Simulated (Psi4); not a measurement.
# MP3/def2-SVP (core potential) run of MoH2O4 (molybdic acid)

Aim: the vertical ionisation energy of MoH2O4 (molybdic acid) at MP3/def2-SVP (core potential), from 2 runs. 

The calculation is run with Psi4 1.11.

## Step 1: The molecule

MoH2O4 has 7 atoms, charge 0, and is taken as a singlet. As SMILES, `[O]=[Mo](=[O])([OH])[OH]`. The shape is that of a PBE0-D4/def2-TZVP optimisation. This is one conformer, not always the lowest.

Bond lengths: O1–Mo2 1.675 Å, Mo2–O3 1.675 Å, Mo2–O4 1.869 Å, Mo2–O5 1.869 Å, O4–H6 0.961 Å, O5–H7 0.961 Å. Angles: O1–Mo2–O3 109.2°, O1–Mo2–O4 108.8°, O1–Mo2–O5 110.0°, O3–Mo2–O4 110.0°, O3–Mo2–O5 108.8°, O4–Mo2–O5 110.1°, Mo2–O4–H6 123.2°, Mo2–O5–H7 123.3°.

## Step 2: The energy at MP3/def2-SVP (core potential)

File h2moo4.xyz:

```xyz
7
H2MoO4
O      0.052590    -1.899690    -0.237080
Mo     0.095070    -0.287340     0.216430
O      0.633380    -0.173900     1.799000
O     -1.628350     0.423020     0.074620
O      1.271080     0.657000    -0.888140
H     -2.030050     0.970480     0.754330
H      1.606280     0.310450    -1.719170
```

File h2moo4.py:

```python
import psi4

psi4.set_memory('2200 MB')
psi4.set_num_threads(1)
psi4.core.set_output_file('psi4.out', False)

with open('h2moo4.xyz') as f:
    atoms = ''.join(f.readlines()[2:])
molecule = psi4.geometry('0 1\n' + atoms + 'symmetry c1\nno_reorient\nno_com')

psi4.set_options({
    'puream': True,
    'e_convergence': 1e-09,
    'd_convergence': 1e-08,
    'scf_type': 'pk',
    'num_frozen_docc': 4,
    'mp_type': 'conv',
})

E = psi4.energy('mp3/def2-SVP')
print('E =', round(E, 9))
```

The run is started by

```
$ python h2moo4.py
```

psi4.out:

```text
[...]
    !!!  WARNING: ECP capability is in beta. Please check occupations closely.  !!!
[...]
  Running in c1 symmetry.
[...]
  Nuclear repulsion =  226.529775144928550
[...]
  Multiplicity = 1
[...]
  Nalpha       = 24
  Nbeta        = 24
[...]
    Number of basis functions: 97
[...]
   @RHF iter   1:  -367.25103041935262   -1.08868e+00   1.27485e-02 ADIIS/DIIS
[...]
   @RHF iter  18:  -367.94669717841361   -3.92220e-12   8.94408e-09 DIIS
[...]
    Orbital Energies [Eh]
    ---------------------
    Doubly Occupied:
       1A    -20.605508     2A    -20.605507     3A    -20.604670
       4A    -20.604664     5A     -3.261098     6A     -2.117478
       7A     -2.102913     8A     -2.087954     9A     -1.340190
      10A     -1.331350    11A     -1.252573    12A     -1.238774
      13A     -0.743232    14A     -0.738899    15A     -0.639846
      16A     -0.638694    17A     -0.621290    18A     -0.599625
      19A     -0.577007    20A     -0.539759    21A     -0.530475
      22A     -0.518896    23A     -0.503725    24A     -0.495114
[...]
  @RHF Final Energy:  -367.94669717841361
   => Energetics <=
    Nuclear Repulsion Energy =            226.5297751449285499
    One-Electron Energy =                -980.3544584659698558
    Two-Electron Energy =                 385.8779861426277193
    Total Energy =                       -367.9466971784136149
[...]
 Multipole Moments:
 ------------------------------------------------------------------------------------
     Multipole            Electronic (a.u.)      Nuclear  (a.u.)        Total (a.u.)
 ------------------------------------------------------------------------------------
 L = 1.  Multiply by 2.5417464519 to convert [e a0] to [Debye]
 Dipole X            :         -6.9622099            6.6836023           -0.2786076
 Dipole Y            :         21.0441707          -20.2019093            0.8422614
 Dipole Z            :        -15.8512665           15.2167929           -0.6344737
 Magnitude           :                                                    1.0906802
[...]
	SCS-MP2 Total Energy (a.u.)        :  -369.09486787659131
	SOS-MP2 Total Energy (a.u.)        :  -369.05743283762507
[...]
	SOS-PI-MP2 Total Energy (a.u.)     :  -369.14287404217981
[...]
	MP2 Total Energy (a.u.)            :  -369.16973795452378
[...]
	SCS-MP3 Total Energy (a.u.)        :  -369.06083472292693
[...]
	MP3 Total Energy (a.u.)            :  -369.03360533986626
[...]
```

On the terminal:

```text
E = -369.03360534
```

Run time: 16 s. Hardware: 1 thread of Intel Xeon Platinum 8259CL at 2.50GHz (Skylake/Cascade Lake), shared host; peak memory 0.73 GiB.

## Step 3: The doublet cation

File run.py:

```python
import numpy as np
from ase.calculators.psi4 import Psi4
from ase import Atoms

a = Atoms(['O', 'Mo', 'O', 'O', 'O', 'H', 'H'], positions=[
    [0.052590, -1.899690, -0.237080],
    [0.095070, -0.287340, 0.216430],
    [0.633380, -0.173900, 1.799000],
    [-1.628350, 0.423020, 0.074620],
    [1.271080, 0.657000, -0.888140],
    [-2.030050, 0.970480, 0.754330],
    [1.606280, 0.310450, -1.719170],
])
calc = Psi4(atoms=a, method='mp3', basis='def2-SVP', memory='2200MB', num_threads=1, charge=1, multiplicity=2, label='calc', reference='uhf')
calc.psi4.set_options({'puream': True, 'e_convergence': 1e-09, 'd_convergence': 1e-08, 'scf_type': 'pk', 'num_frozen_docc': 4, 'maxiter': 100, 'mp_type': 'conv'})
a.calc = calc

print(f'energy: {a.get_potential_energy():.6f} eV')
```

The run is started by

```
$ python run.py
```

calc.dat:

```text
[...]
    !!!  WARNING: ECP capability is in beta. Please check occupations closely.  !!!
[...]
  Running in c1 symmetry.
[...]
  Nuclear repulsion =  226.529775144928550
[...]
  Multiplicity = 2
[...]
  Nalpha       = 24
  Nbeta        = 23
[...]
    Number of basis functions: 97
[...]
   @UHF iter   1:  -366.89920516402475   -8.42163e-01   1.15813e-02 DIIS/ADIIS
[...]
   @UHF iter  44:  -367.58361112368061   -8.69704e-12   9.56262e-09 DIIS
[...]
   @S^2 Observed:                1.183639993E+00
[...]
    Orbital Energies [Eh]
    ---------------------
    Alpha Occupied:
       1A    -20.946944     2A    -20.946943     3A    -20.822010
       4A    -20.822003     5A     -3.487811     6A     -2.348362
       7A     -2.319401     8A     -2.317280     9A     -1.629579
      10A     -1.608980    11A     -1.545255    12A     -1.539449
      13A     -1.012910    14A     -0.966817    15A     -0.947509
      16A     -0.941168    17A     -0.926062    18A     -0.906729
      19A     -0.896370    20A     -0.873420    21A     -0.796531
      22A     -0.775411    23A     -0.765282    24A     -0.738661
    Alpha Virtual:
      25A     -0.199456    26A     -0.180352    27A     -0.142058
[...]
  @UHF Final Energy:  -367.58361112368061
   => Energetics <=
    Nuclear Repulsion Energy =            226.5297751449285499
    One-Electron Energy =                -967.9777467432845697
    Two-Electron Energy =                 373.8643604746754363
    Total Energy =                       -367.5836111236806119
  UHF NO Occupations:
  HONO-2 :   22  A 1.9899151
  HONO-1 :   23  A 1.7835521
[...]
 Multipole Moments:
 ------------------------------------------------------------------------------------
     Multipole            Electronic (a.u.)      Nuclear  (a.u.)        Total (a.u.)
 ------------------------------------------------------------------------------------
 L = 1.  Multiply by 2.5417464519 to convert [e a0] to [Debye]
 Dipole X            :          1.1088348           -1.1409003           -0.0320655
 Dipole Y            :         -3.3508084            3.4477678            0.0969594
 Dipole Z            :          2.5237443           -2.5967996           -0.0730553
 Magnitude           :                                                    0.1255643
[...]
	SCS-MP2 Total Energy (a.u.)        :  -368.61599920893269
	SOS-MP2 Total Energy (a.u.)        :  -368.58300151844884
[...]
	SOS-PI-MP2 Total Energy (a.u.)     :  -368.65987770266179
[...]
	MP2 Total Energy (a.u.)            :  -368.68199458990046
[...]
	SCS-MP3 Total Energy (a.u.)        :  -368.60010756556721
[...]
	MP3 Total Energy (a.u.)            :  -368.61842801643866
[...]
```

Standard output:

```text
energy: -10030.618340 eV
```

Run time: 31 s. Hardware: 1 thread of Intel Xeon Platinum 8259CL at 2.50GHz (Skylake/Cascade Lake), shared host; peak memory 0.75 GiB.

## Step 4: Outcome

Level: MP3/def2-SVP (core potential), 4 core orbitals frozen.

| quantity | value |
| --- | --- |
| singlet MoH2O4: total energy | -369.03361 Eh |
| singlet MoH2O4: HOMO energy (Hartree–Fock orbitals) | -13.47 eV |
| singlet MoH2O4: LUMO energy (Hartree–Fock orbitals) | 1.22 eV |
| singlet MoH2O4: HOMO–LUMO gap (Hartree–Fock orbitals) | 14.69 eV |
| singlet MoH2O4: correlation energy (4 core orbitals frozen) | -1086.9 mEh |
| doublet cation: total energy | -368.61843 Eh |
| doublet cation: HOMO energy (Hartree–Fock orbitals) (highest over α and β) | -19.87 eV |
| doublet cation: LUMO energy (Hartree–Fock orbitals) (lowest over α and β) | -7.02 eV |
| doublet cation: correlation energy (4 core orbitals frozen) | -1034.8 mEh |
| doublet cation: ⟨S²⟩ of the reference determinant | 1.184 |
| vertical ionisation energy (to the doublet cation) | 11.298 eV |

The vertical ionisation energy comes to 11.30 eV (1090 kJ/mol). ⟨S²⟩ (doublet cation) is 1.18 where a pure doublet has 0.75: the reference is spin-contaminated.
